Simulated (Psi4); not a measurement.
# CH3Cu (SMILES [CH3][Cu]): r2SCAN/aug-cc-pVDZ (sweep point 1)

Aim: the vertical singlet–triplet gap of CH3Cu at r2SCAN/aug-cc-pVDZ (sweep point 1), from 2 runs. 

Program for the calculation: Psi4 1.11.

## (1) The system as given

CH3Cu: 5 atoms, total charge 0, spin state singlet. As SMILES, `[CH3][Cu]`. The coordinates come from a PBE0-D4/def2-TZVP relaxation.

Bond lengths: C1–Cu2 1.901 Å, C1–H3 1.091 Å, C1–H4 1.091 Å, C1–H5 1.091 Å. Angles: Cu2–C1–H3 108.7°, Cu2–C1–H4 108.7°, Cu2–C1–H5 108.7°, H3–C1–H4 110.2°, H3–C1–H5 110.2°, H4–C1–H5 110.2°.

## (2) The energy at r2SCAN/aug-cc-pVDZ (sweep point 1)

File job.inp:

```
memory 1.6 GB

molecule m {
  0 1
  C     -0.150500    -0.011200    -0.063800
  Cu     1.645400    -0.050900     0.557400
  H     -0.698700    -0.835400     0.396000
  H     -0.148200    -0.119400    -1.149800
  H     -0.598100     0.943200     0.218900
  symmetry c1
}

set puream true
set scf_type pk
set dft_radial_points 99
set dft_spherical_points 590

result, w = energy('r2scan/aug-cc-pVDZ', return_wfn=True)
```

Started as:

```sh
$ psi4 job.inp job.out -n 1
```

job.out:

```text
[...]
  Running in c1 symmetry.
[...]
  Nuclear repulsion =   76.642778435516746
[...]
  Multiplicity = 1
[...]
  Nalpha       = 19
  Nbeta        = 19
[...]
    Number of basis functions: 109
[...]
   @RKS iter   1: -1677.05805876505724    8.86148e-01   3.86627e-02 DIIS/ADIIS
[...]
   @RKS iter  11: -1680.41023001777057   -1.89925e-09   3.38762e-07 DIIS
[...]
    Orbital Energies [Eh]
    ---------------------
    Doubly Occupied:
       1A   -322.468594     2A    -38.632770     3A    -33.811530
       4A    -33.808815     5A    -33.808815     6A    -10.024805
       7A     -4.241456     8A     -2.726742     9A     -2.716231
      10A     -2.716230    11A     -0.629514    12A     -0.355243
      13A     -0.355225    14A     -0.274619    15A     -0.212430
      16A     -0.212429    17A     -0.208339    18A     -0.208339
      19A     -0.191289
[...]
  @RKS Final Energy: -1680.41023001777057
   => Energetics <=
    Nuclear Repulsion Energy =             76.6427784355167461
    One-Electron Energy =               -2493.0121774964068209
    Two-Electron Energy =                 809.6233030107100603
    DFT Exchange-Correlation Energy =     -73.6641339675907574
    Empirical Dispersion Energy =           0.0000000000000000
    VV10 Nonlocal Energy =                  0.0000000000000000
    Total Energy =                      -1680.4102300177705729
[...]
 Multipole Moments:
 ------------------------------------------------------------------------------------
     Multipole            Electronic (a.u.)      Nuclear  (a.u.)        Total (a.u.)
 ------------------------------------------------------------------------------------
 L = 1.  Multiply by 2.5417464519 to convert [e a0] to [Debye]
 Dipole X            :          7.2403007           -6.6445977            0.5957030
 Dipole Y            :         -0.1600760            0.1469212           -0.0131549
 Dipole Z            :          2.5042815           -2.2982148            0.2060666
 Magnitude           :                                                    0.6304749
[...]
```

It took 73 s on 1 thread of Intel Xeon Platinum 8488C (Sapphire Rapids), shared host; peak memory 1.6 GiB.

## (3) The triplet

File input.in:

```
memory 1.6 GB

molecule m {
  0 3
  C     -0.150500    -0.011200    -0.063800
  Cu     1.645400    -0.050900     0.557400
  H     -0.698700    -0.835400     0.396000
  H     -0.148200    -0.119400    -1.149800
  H     -0.598100     0.943200     0.218900
  units angstrom
  symmetry c1
}

set {
  reference            uks
  puream               true
  scf_type             pk
  dft_radial_points    99
  dft_spherical_points 590
  maxiter              150
}

energy("r2scan/aug-cc-pVDZ")
print_variables()
```

Started as:

```sh
$ psi4 input.in input.out -n 1
```

input.out:

```text
[...]
  Running in c1 symmetry.
[...]
  Nuclear repulsion =   76.642778435516746
[...]
  Multiplicity = 3
[...]
  Nalpha       = 20
  Nbeta        = 18
[...]
    Number of basis functions: 109
[...]
   @UKS iter   1: -1676.89088620587995    1.05332e+00   3.88372e-02 DIIS/ADIIS
[...]
   @UKS iter  12: -1680.33585968679381   -3.23319e-08   4.83575e-07 DIIS
[...]
   @S^2 Observed:                2.005211149E+00
[...]
    Orbital Energies [Eh]
    ---------------------
    Alpha Occupied:
       1A   -322.545077     2A    -38.720198     3A    -33.910063
       4A    -33.887796     5A    -33.887795     6A    -10.044800
       7A     -4.334672     8A     -2.838776     9A     -2.798279
      10A     -2.798278    11A     -0.668234    12A     -0.389183
      13A     -0.389166    14A     -0.356800    15A     -0.290210
      16A     -0.290208    17A     -0.285624    18A     -0.285624
      19A     -0.271267    20A     -0.141446
    Alpha Virtual:
      21A     -0.031855    22A     -0.031854    23A      0.003887
      24A      0.038528    25A      0.043595    26A      0.043599
[...]
  @UKS Final Energy: -1680.33585968679381
   => Energetics <=
    Nuclear Repulsion Energy =             76.6427784355167461
    One-Electron Energy =               -2490.5554198738986997
    Two-Electron Energy =                 807.2048197164422163
    DFT Exchange-Correlation Energy =     -73.6280379648542294
    Empirical Dispersion Energy =           0.0000000000000000
    VV10 Nonlocal Energy =                  0.0000000000000000
    Total Energy =                      -1680.3358596867938104
[...]
 Multipole Moments:
 ------------------------------------------------------------------------------------
     Multipole            Electronic (a.u.)      Nuclear  (a.u.)        Total (a.u.)
 ------------------------------------------------------------------------------------
 L = 1.  Multiply by 2.5417464519 to convert [e a0] to [Debye]
 Dipole X            :          6.0719459           -6.6445977           -0.5726518
 Dipole Y            :         -0.1342365            0.1469212            0.0126846
 Dipole Z            :          2.1001314           -2.2982148           -0.1980835
 Magnitude           :                                                    0.6060759
[...]
```

It took 92 s on 1 thread of Intel Xeon Platinum 8488C (Sapphire Rapids), shared host; peak memory 1.6 GiB.

## (4) Summary of results

At r2SCAN/aug-cc-pVDZ (sweep point 1):

| quantity | value |
| --- | --- |
| singlet: total energy | -1680.41023 Eh |
| singlet: dipole moment | 1.60 D |
| singlet: HOMO energy | -5.21 eV |
| singlet: LUMO energy | -2.40 eV |
| singlet: HOMO–LUMO gap | 2.80 eV |
| triplet: total energy | -1680.33586 Eh |
| triplet: dipole moment | 1.54 D |
| triplet: HOMO energy (highest over α and β) | -3.85 eV |
| triplet: ⟨S²⟩ | 2.005 |
| vertical energy of the triplet above the singlet | 2.024 eV |

In words: At this shape the triplet lies 2.02 eV (195 kJ/mol) above the singlet.
